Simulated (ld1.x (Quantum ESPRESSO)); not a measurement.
**Pseudopotential generation for caesium: PAW, PBE**

Aim: build the potential from the settings below, then test how well it stands in for the atom: other configurations, scattering, ghost states and the plane-wave cutoff that it needs.

The numbers are computed with ld1.x (Quantum ESPRESSO) 7.5 (PBE, scalar-relativistic, spin-unpolarised reference atom).

## 1. The design

Typed settings, in words:

```json
{"element": "caesium (Cs, Z = 55)", "type": "PAW", "frozen core": "[Kr] 4d10", "valence charge": "9", "reference configuration": "5s2 5p6 5d0 6s0 6p1", "partial waves": "5s (bound): rcut 2.40, rcutus 2.60 bohr; 6s (bound, empty): rcut 2.40, rcutus 2.60 bohr; 5p (bound): rcut 3.25, rcutus 3.95 bohr; 6p (bound): rcut 3.25, rcutus 3.95 bohr; 5d (bound, empty): rcut 3.20, rcutus 4.25 bohr; 5d channel at 0.6 Ry: rcut 3.20, rcutus 4.25 bohr", "local potential": "all-electron potential smoothed inside 3.10 bohr (lloc = -1)", "core correction": "Bessel-smoothed model core inside 2.15 bohr", "augmentation charge": "PSQ, inside the norm-conserving radii"}
```

The nodes and maxima of the atom's own shells, from an earlier all-electron run, set the scale for the radii.

All-electron outer shells of the reference configuration (PBE, scalar-relativistic, ld1.x):

| shell | level (eV) | outermost node (bohr) | outermost maximum (bohr) |
| --- | --- | --- | --- |
| 4p | -162.08 | 0.36 | 0.67 |
| 4d | -75.52 | 0.33 | 0.72 |
| 5s | -27.99 | 0.82 | 1.54 |
| 5p | -14.75 | 0.89 | 1.79 |
| 6s | -2.70 | 2.10 | 4.56 |
| 6p | -1.30 | 2.58 | 6.81 |
| 5d | -1.11 | 1.05 | 3.06 |

## 2. Generation

Cs.in reads:

```
 &input
   title='Cs', zed=55., rel=1, dft='PBE', iswitch=3,
   config='[Xe] 5d0 6s0 6p1',
   nld=3, rlderiv=4.60, eminld=-4.0, emaxld=5.0, deld=0.02
 /
 &inputp
   pseudotype=3, lpaw=.true., tm=.true., lloc=-1, rcloc=3.10,
   nlcc=.true., new_core_ps=.true., rcore=2.15,
   which_augfun='PSQ', rmatch_augfun_nc=.true.,
   file_pseudopw='Cs.UPF', file_wfcaegen='ae.wfc', file_wfcncgen='nc.wfc', file_beta='beta', file_chi='chi', file_wfcusgen='us.wfc'
 /
6
5S  1  0   2.00   0.00  2.40  2.60  0.0
6S  2  0   0.00   0.00  2.40  2.60  0.0
5P  2  1   6.00   0.00  3.25  3.95  0.0
6P  3  1   1.00   0.00  3.25  3.95  0.0
5D  3  2   0.00   0.00  3.20  4.25  0.0
5D  3  2   0.00   0.60  3.20  4.25  0.0
 &test
   configts(1)='5s2 5p6 5d0 6s0 6p1'
 /
```

Launch:

```
$ ld1.x < Cs.in > Cs.out
```

Output in Cs.out (without the banner and most projector matrices):

```text
     Program LD1 v.7.5
     --------------------------- All-electron run ----------------------------

     Cs
     scalar relativistic calculation

     atomic number is 55.00
     dft =PBE   lsd =0 sic =0 latt =0  beta=0.20 tr2=1.0E-14
     Exchange-correlation= PBE
                           (   1   4   3   4   0   0   0)
     mesh =1251 r(mesh) = 101.25750 a.u. xmin = -7.00 dx = 0.01250
     1 Ry =  13.60569312 eV, c = 137.03599908

     n l     nl                  e(Ry)          e(Ha)          e(eV)
     1 0     1S 1( 2.00)     -2631.3567     -1315.6783    -35801.4316
     2 0     2S 1( 2.00)      -412.8328      -206.4164     -5616.8765
     2 1     2P 1( 6.00)      -370.3273      -185.1637     -5038.5598
     3 0     3S 1( 2.00)       -85.9000       -42.9500     -1168.7287
     3 1     3P 1( 6.00)       -72.2233       -36.1117      -982.6483
     4 0     4S 1( 2.00)       -16.2848        -8.1424      -221.5664
     4 1     4P 1( 6.00)       -11.9130        -5.9565      -162.0843
     3 2     3D 1(10.00)       -52.1552       -26.0776      -709.6072
     5 0     5S 1( 2.00)        -2.0575        -1.0287       -27.9931
     5 1     5P 1( 6.00)        -1.0839        -0.5419       -14.7470
     4 2     4D 1(10.00)        -5.5506        -2.7753       -75.5201
     5 2     5D 1( 0.00)        -0.0814        -0.0407        -1.1070
     6 0     6S 1( 0.00)        -0.1984        -0.0992        -2.6995
     6 1     6P 1( 1.00)        -0.0952        -0.0476        -1.2955

     final scf error:  3.5E-15 reached in  24 iterations

     Etot =  -15573.766826 Ry,   -7786.883413 Ha, -211891.892202 eV

     Ekin =   16409.232064 Ry,    8204.616032 Ha,  223258.975844 eV
     Encl =  -37682.897909 Ry,  -18841.448955 Ha, -512701.944938 eV
     Eh   =    6083.827462 Ry,    3041.913731 Ha,   82774.689465 eV
     Exc  =    -383.928443 Ry,    -191.964221 Ha,   -5223.612573 eV

     normalization and overlap integrals

     s(1S/1S) =  1.000000  <r> =   0.0261  <r2> =    0.0009  r(max) =   0.0169
     s(2S/2S) =  1.000000  <r> =   0.1121  <r2> =    0.0148  r(max) =   0.0947
     s(2P/2P) =  1.000000  <r> =   0.0982  <r2> =    0.0118  r(max) =   0.0765
     s(3S/3S) =  1.000000  <r> =   0.2990  <r2> =    0.1022  r(max) =   0.2739
     s(3P/3P) =  1.000000  <r> =   0.2970  <r2> =    0.1023  r(max) =   0.2672
     s(4S/4S) =  1.000000  <r> =   0.6947  <r2> =    0.5447  r(max) =   0.6409
     s(4P/4P) =  1.000000  <r> =   0.7394  <r2> =    0.6221  r(max) =   0.6738
     s(3D/3D) =  1.000000  <r> =   0.2736  <r2> =    0.0884  r(max) =   0.2215
     s(5S/5S) =  1.000000  <r> =   1.7396  <r2> =    3.4109  r(max) =   1.5375
     s(5P/5P) =  1.000000  <r> =   2.0771  <r2> =    4.9192  r(max) =   1.7863
     s(4D/4D) =  1.000000  <r> =   0.8366  <r2> =    0.8151  r(max) =   0.7172
     s(5D/5D) =  1.000000  <r> =   5.2488  <r2> =   35.2405  r(max) =   3.0577
     s(6S/6S) =  1.000000  <r> =   5.5986  <r2> =   35.8041  r(max) =   4.5616
     s(6P/6P) =  1.000000  <r> =   7.7589  <r2> =   67.9350  r(max) =   6.8051

     ------------------------ End of All-electron run ------------------------

     --------------------- Generating PAW atomic setup --------------------

      Generating local potential from pseudized AE potential:
      Matching radius rcloc =   3.1000

      Local pseudo, rcloc= 3.135 Estimated cut-off energy=     2.53 Ry

      Computing core charge for nlcc:

       r > 2.15 : true rho core
      Core charge pseudized with two Bessel functions
      Integrated core pseudo-charge :   1.75
      Wfc-us  5S rcutus= 2.632  Estimated cut-off energy=     7.81 Ry
      Wfc-us  6S rcutus= 2.632  Estimated cut-off energy=    15.47 Ry
      Wfc-us  5P rcutus= 3.926  Estimated cut-off energy=     5.69 Ry
      Wfc-us  6P rcutus= 3.926  Estimated cut-off energy=    10.68 Ry
      Wfc-us  5D rcutus= 4.232  Estimated cut-off energy=     6.29 Ry
      Wfc-us  5D rcutus= 4.232  Estimated cut-off energy=    11.49 Ry

     Required augmentation: PSQ   radius:    4.250000

     Q pseudized with Bessel functions
     Expected ecutrho=      64.5379 due to l1=  0   l2=  2

     Estimated PAW energy = -415.599381 Ryd

     The PAW screened D coefficients
     2.06158     0.78837     0.00000     0.00000     0.00000     0.00000
     0.78837     0.25873     0.00000     0.00000     0.00000     0.00000
     0.00000     0.00000    -0.58895     0.25485     0.00000     0.00000
     0.00000     0.00000     0.25485     0.12289     0.00000     0.00000
     0.00000     0.00000     0.00000     0.00000    -0.01886     0.04310
     0.00000     0.00000     0.00000     0.00000     0.04310    -0.09522

     The PAW descreened D coefficients (US)
    -0.24846    -0.21972     0.00000     0.00000     0.00000     0.00000
    -0.21972    -0.14341     0.00000     0.00000     0.00000     0.00000
     0.00000     0.00000     1.23082    -0.07458     0.00000     0.00000
     0.00000     0.00000    -0.07458    -0.83500     0.00000     0.00000
     0.00000     0.00000     0.00000     0.00000     0.12481     0.20310
     0.00000     0.00000     0.00000     0.00000     0.20310    -0.16444

     ------------------- End of pseudopotential generation -------------------

     [... the all-electron block is printed once more ...]


     Computing logarithmic derivative in   4.59026
     Computing logarithmic derivative in   4.59026
     Computing the partial wave expansion
     R is outside the sphere for l=    0 j= 0.00
     R is outside the sphere for l=    0 j= 0.00
     R is outside the sphere for l=    1 j= 0.00
     R is outside the sphere for l=    1 j= 0.00
     R is outside the sphere for l=    2 j= 0.00
     R is outside the sphere for l=    2 j= 0.00

     ---------------------- Testing the pseudopotential ----------------------

     Cs
     scalar relativistic calculation

     atomic number is 55.00   valence charge is  9.00
     dft = SLA  PW   PBX  PBC   lsd =0 sic =0 latt =0  beta=0.20 tr2=1.0E-14
     mesh =1251 r(mesh) = 101.25750 xmin = -7.00 dx = 0.01250

     n l     nl             e AE (Ry)        e PS (Ry)    De AE-PS (Ry)
     1 0     5S   1( 2.00)       -2.05745       -2.05745       -0.00000
     2 1     5P   1( 6.00)       -1.08389       -1.08388       -0.00000
     3 2     5D   1( 0.00)       -0.08136       -0.08136        0.00000
     2 0     6S   1( 0.00)       -0.19841       -0.19841       -0.00000
     3 1     6P   1( 1.00)       -0.09521       -0.09521       -0.00000

     eps = 1.1E-15  iter =  4

     Etot =  -15573.766826 Ry,   -7786.883413 Ha, -211891.892202 eV
     Etotps =  -415.599379 Ry,    -207.799690 Ha,   -5654.517617 eV

     Ekin =      73.053943 Ry,      36.526972 Ha,     993.949530 eV
     Encl =    -136.196713 Ry,     -68.098356 Ha,   -1853.050675 eV
     Ehrt =      31.471845 Ry,      15.735923 Ha,     428.196269 eV
     Ecxc =    -383.928455 Ry,    -191.964228 Ha,   -5223.612741 eV
     (Ecc =      -1.400927 Ry,      -0.700464 Ha,     -19.060588 eV)

     ---------------------- End of pseudopotential test ----------------------
```

Wall time 2.3 s (1 thread of Neoverse-V2, shared host). (Generation and the later configuration tests together.)

All-electron and pseudo partial waves u(r) = r·R(r), from the program's wave files:

| r (bohr) | 5d AE | 5d PS |
| --- | --- | --- |
| 0.213 | 0.0896 | 0.0006 |
| 0.425 | -0.0883 | 0.0046 |
| 0.638 | -0.1604 | 0.0149 |
| 0.850 | -0.1021 | 0.0335 |
| 1.062 | 0.0039 | 0.0613 |
| 1.275 | 0.1118 | 0.0981 |
| 1.488 | 0.2044 | 0.1421 |
| 1.700 | 0.2774 | 0.1905 |
| 1.912 | 0.3321 | 0.2404 |
| 2.125 | 0.3713 | 0.2885 |
| 2.338 | 0.3977 | 0.3315 |
| 2.550 | 0.4140 | 0.3669 |
| 2.762 | 0.4230 | 0.3935 |
| 2.975 | 0.4265 | 0.4109 |
| 3.188 | 0.4261 | 0.4197 |
| 3.400 | 0.4230 | 0.4215 |
| 3.613 | 0.4179 | 0.4182 |
| 3.825 | 0.4115 | 0.4118 |
| 4.038 | 0.4039 | 0.4040 |
| 4.250 | 0.3955 | 0.3955 |
| 4.462 | 0.3866 | 0.3866 |
| 4.675 | 0.3775 | 0.3775 |
| 4.888 | 0.3688 | 0.3688 |
| 5.100 | 0.3611 | 0.3611 |
| 5.313 | 0.3539 | 0.3539 |
| 5.525 | 0.3468 | 0.3468 |

## 3. Testing the new file in other configurations

Cs.test.in reads:

```
 &input
   title='Cs', zed=55., rel=1, dft='PBE', iswitch=2,
   config='[Xe] 5d0 6s0 6p1'
 /
 &test
   file_pseudo='Cs.UPF', nconf=8,
   configts(1)='5s2 5p6 5d0 6s0 6p1',
   configts(2)='5s2 5p6 5d0 6s1 6p0',
   configts(3)='5s2 5p6 5d0 6s0 6p0',
   configts(4)='5s2 5p6 5d0 6s0.5 6p0',
   configts(5)='5s2 5p6 5d1 6s0 6p0',
   configts(6)='5s1 5p6 5d0 6s1 6p0',
   configts(7)='5s2 5p5 5d0 6s1 6p0',
   configts(8)='5s2 5p6 5d0.5 6s0.5 6p0'
 /
```

Launch:

```
$ ld1.x < Cs.test.in > Cs.test.out
```

Cs.test.out, the pseudopotential blocks, each with the warnings that came before it:

```text
     ---------------------- Testing the pseudopotential ----------------------

     Cs
     scalar relativistic calculation

     atomic number is 55.00   valence charge is  9.00
     dft =SLA  PW   PBX  PBC   lsd =0 sic =0 latt =0  beta=0.20 tr2=1.0E-14
     mesh =1251 r(mesh) = 101.25750 xmin = -7.00 dx = 0.01250

     n l     nl             e AE (Ry)        e PS (Ry)    De AE-PS (Ry)
     1 0     5S   1( 2.00)       -2.05745       -2.05745       -0.00000
     2 1     5P   1( 6.00)       -1.08389       -1.08388       -0.00000
     3 2     5D   1( 0.00)       -0.08136       -0.08136        0.00000
     2 0     6S   1( 0.00)       -0.19841       -0.19841       -0.00000
     3 1     6P   1( 1.00)       -0.09521       -0.09521       -0.00000

     eps = 1.1E-15  iter =  4

     Etot =  -15573.766826 Ry,   -7786.883413 Ha, -211891.892202 eV
     Etotps =  -415.599379 Ry,    -207.799690 Ha,   -5654.517617 eV

     Ekin =      73.053943 Ry,      36.526972 Ha,     993.949530 eV
     Encl =    -136.196713 Ry,     -68.098356 Ha,   -1853.050675 eV
     Ehrt =      31.471845 Ry,      15.735923 Ha,     428.196269 eV
     Ecxc =    -383.928455 Ry,    -191.964228 Ha,   -5223.612741 eV
     (Ecc =      -1.400927 Ry,      -0.700464 Ha,     -19.060588 eV)

     ---------------------- End of pseudopotential test ----------------------

     Warning: n=3, l=2 expected 0 nodes, found 1
     ---------------------- Testing the pseudopotential ----------------------

     Cs
     [...]
     n l     nl             e AE (Ry)        e PS (Ry)    De AE-PS (Ry)
     1 0     5S   1( 2.00)       -1.96474       -1.96390       -0.00084
     2 1     5P   1( 6.00)       -0.99354       -0.99288       -0.00066
     3 2     5D   1( 0.00)       -0.02820       -0.02820        0.00000
     2 0     6S   1( 1.00)       -0.15333       -0.15325       -0.00008
     3 1     6P   1( 0.00)       -0.05427       -0.05457        0.00030

     eps = 9.2E-15  iter =  8

     Etot =  -15573.867606 Ry,   -7786.933803 Ha, -211893.263388 eV
     Etotps =  -415.700087 Ry,    -207.850044 Ha,   -5655.887817 eV
     dEtot_ae =      -0.100780 Ry
     dEtot_ps =      -0.100708 Ry,   Delta E=      -0.000072 Ry

     [...]
     ---------------------- End of pseudopotential test ----------------------

     ---------------------- Testing the pseudopotential ----------------------

     Cs
     [...]
     n l     nl             e AE (Ry)        e PS (Ry)    De AE-PS (Ry)
     1 0     5S   1( 2.00)       -2.34740       -2.35625        0.00884  !
     2 1     5P   1( 6.00)       -1.37222       -1.37881        0.00659  !
     3 2     5D   1( 0.00)       -0.32319       -0.32845        0.00526  !
     2 0     6S   1( 0.00)       -0.41445       -0.41551        0.00106
     3 1     6P   1( 0.00)       -0.25144       -0.25421        0.00277

     eps = 2.3E-15  iter =  7

     Etot =  -15573.583621 Ry,   -7786.791811 Ha, -211889.399574 eV
     Etotps =  -415.415859 Ry,    -207.707929 Ha,   -5652.020692 eV
     dEtot_ae =       0.183205 Ry
     dEtot_ps =       0.183521 Ry,   Delta E=      -0.000316 Ry

     [...]
     ---------------------- End of pseudopotential test ----------------------

     ---------------------- Testing the pseudopotential ----------------------

     Cs
     [...]
     n l     nl             e AE (Ry)        e PS (Ry)    De AE-PS (Ry)
     1 0     5S   1( 2.00)       -2.14318       -2.14539        0.00221
     2 1     5P   1( 6.00)       -1.17062       -1.17221        0.00159
     3 2     5D   1( 0.00)       -0.16437       -0.16491        0.00055
     2 0     6S   1( 0.50)       -0.28179       -0.28188        0.00009
     3 1     6P   1( 0.00)       -0.15685       -0.15711        0.00026

     eps = 1.4E-15  iter =  8

     Etot =  -15573.759516 Ry,   -7786.879758 Ha, -211891.792741 eV
     Etotps =  -415.592004 Ry,    -207.796002 Ha,   -5654.417265 eV
     dEtot_ae =       0.007310 Ry
     dEtot_ps =       0.007376 Ry,   Delta E=      -0.000066 Ry

     [...]
     ---------------------- End of pseudopotential test ----------------------

     BEWARE! Errors in PS-KS equations
     Warning: n=1, l=0 expected 0 nodes, found 1
     Warning: n=2, l=0 expected 1 nodes, found 3
     Warning: n=2, l=1 expected 0 nodes, found 1
     ---------------------- Testing the pseudopotential ----------------------

     Cs
     [...]
     n l     nl             e AE (Ry)        e PS (Ry)    De AE-PS (Ry)
     1 0     5S   1( 2.00)       -1.97519       -2.39965        0.42446  !
     2 1     5P   1( 6.00)       -1.00592       -1.01601        0.01009  !
     3 2     5D   1( 1.00)       -0.04236       -0.07159        0.02923  !
     2 0     6S   1( 0.00)       -0.16297       -0.16297        0.00000
     3 1     6P   1( 0.00)       -0.06929       -0.06929        0.00000

     eps = 6.4E-15  iter = 20

     Etot =  -15573.744747 Ry,   -7786.872374 Ha, -211891.591804 eV
     Etotps =  -385.820356 Ry,    -192.910178 Ha,   -5249.353365 eV
     dEtot_ae =       0.022079 Ry
     dEtot_ps =      29.779023 Ry,   Delta E=     -29.756944 Ry

     [...]
     ---------------------- End of pseudopotential test ----------------------

     ---------------------- Testing the pseudopotential ----------------------

     Cs
     [...]
     n l     nl             e AE (Ry)        e PS (Ry)    De AE-PS (Ry)
     1 0     5S   1( 1.00)       -2.71067       -2.85441        0.14374  !
     2 1     5P   1( 6.00)       -1.69013       -1.78547        0.09535  !
     3 2     5D   1( 0.00)       -0.51152       -0.60894        0.09742  !
     2 0     6S   1( 1.00)       -0.54515       -0.56076        0.01561  !
     3 1     6P   1( 0.00)       -0.36024       -0.40608        0.04584  !

     eps = 7.4E-15  iter = 17

     Etot =  -15571.538964 Ry,   -7785.769482 Ha, -211861.580603 eV
     Etotps =  -413.304078 Ry,    -206.652039 Ha,   -5623.288447 eV
     dEtot_ae =       2.227861 Ry
     dEtot_ps =       2.295302 Ry,   Delta E=      -0.067440 Ry

     [...]
     ---------------------- End of pseudopotential test ----------------------

     ---------------------- Testing the pseudopotential ----------------------

     Cs
     [...]
     n l     nl             e AE (Ry)        e PS (Ry)    De AE-PS (Ry)
     1 0     5S   1( 2.00)       -2.66063       -2.74691        0.08627  !
     2 1     5P   1( 5.00)       -1.64993       -1.70813        0.05820  !
     3 2     5D   1( 0.00)       -0.49502       -0.55039        0.05537  !
     2 0     6S   1( 1.00)       -0.54009       -0.54946        0.00936  !
     3 1     6P   1( 0.00)       -0.35818       -0.38830        0.03012  !

     eps = 1.4E-15  iter = 11

     Etot =  -15572.554573 Ry,   -7786.277286 Ha, -211875.398656 eV
     Etotps =  -414.357432 Ry,    -207.178716 Ha,   -5637.620064 eV
     dEtot_ae =       1.212253 Ry
     dEtot_ps =       1.241947 Ry,   Delta E=      -0.029694 Ry

     [...]
     ---------------------- End of pseudopotential test ----------------------
```

2 tests gave no usable energy difference (5s2 5p6 5d1 6s0 6p0; 5s2 5p6 5d0.5 6s0.5 6p0); the test run stopped with "negative rho".

The tests as a table, with energies relative to 5s2 5p6 5d0 6s0 6p1. A star marks tests that logged a warning.

| valence configuration | charge | ΔE all-electron (eV) | error AE − PS (meV) |
| --- | --- | --- | --- |
| 5s2 5p6 5d0 6s1 6p0 * | 0 | -1.371 | -1.0 |
| 5s2 5p6 5d0 6s0 6p0 | +1 | 2.493 | -4.3 |
| 5s2 5p6 5d0 6s0.5 6p0 | +0.5 | 0.099 | -0.9 |
| 5s1 5p6 5d0 6s1 6p0 | +1 | 30.312 | -918 |
| 5s2 5p5 5d0 6s1 6p0 | +1 | 16.494 | -404 |

## 4. Plane-wave convergence, by spherical Bessel functions

This step uses the generator's waves and projectors in a separate script. Basis: spherical Bessel functions vanishing at 20 bohr, q² up to the cutoff; potential fixed at the reference.

No cutoffs are read. The overlap operator is not positive in s, p, d (lowest eigenvalue -2.755), so the test is not defined there. The ghost test is not conclusive.

## 5. Summary of results

| quantity | value |
| --- | --- |
| cutoffs | not determined |
| bound ghosts | not determined |
| largest test error (AE − PS) | -918 meV, for 5s1 5p6 5d0 6s1 6p0 (2 tests unsolved) |
| lowest eigenvalue of the overlap (Bessel basis) | -2.755 (d) |
| density cutoff estimated by the generator | 65 Ry |

The overlap operator is not positive definite in s, p, d, so a plane-wave run would break down once the basis is large enough. The worst unpolarised test, 5s1 5p6 5d0 6s1 6p0, is off by 918 meV on 30.3 eV; by total energies transferability rates as poor. The test run broke off, so later configurations gave nothing; the verdict rests on few tests. No cutoffs are read. Ghosts could not be judged. These are tests on the free atom; a crystal test is still owed.
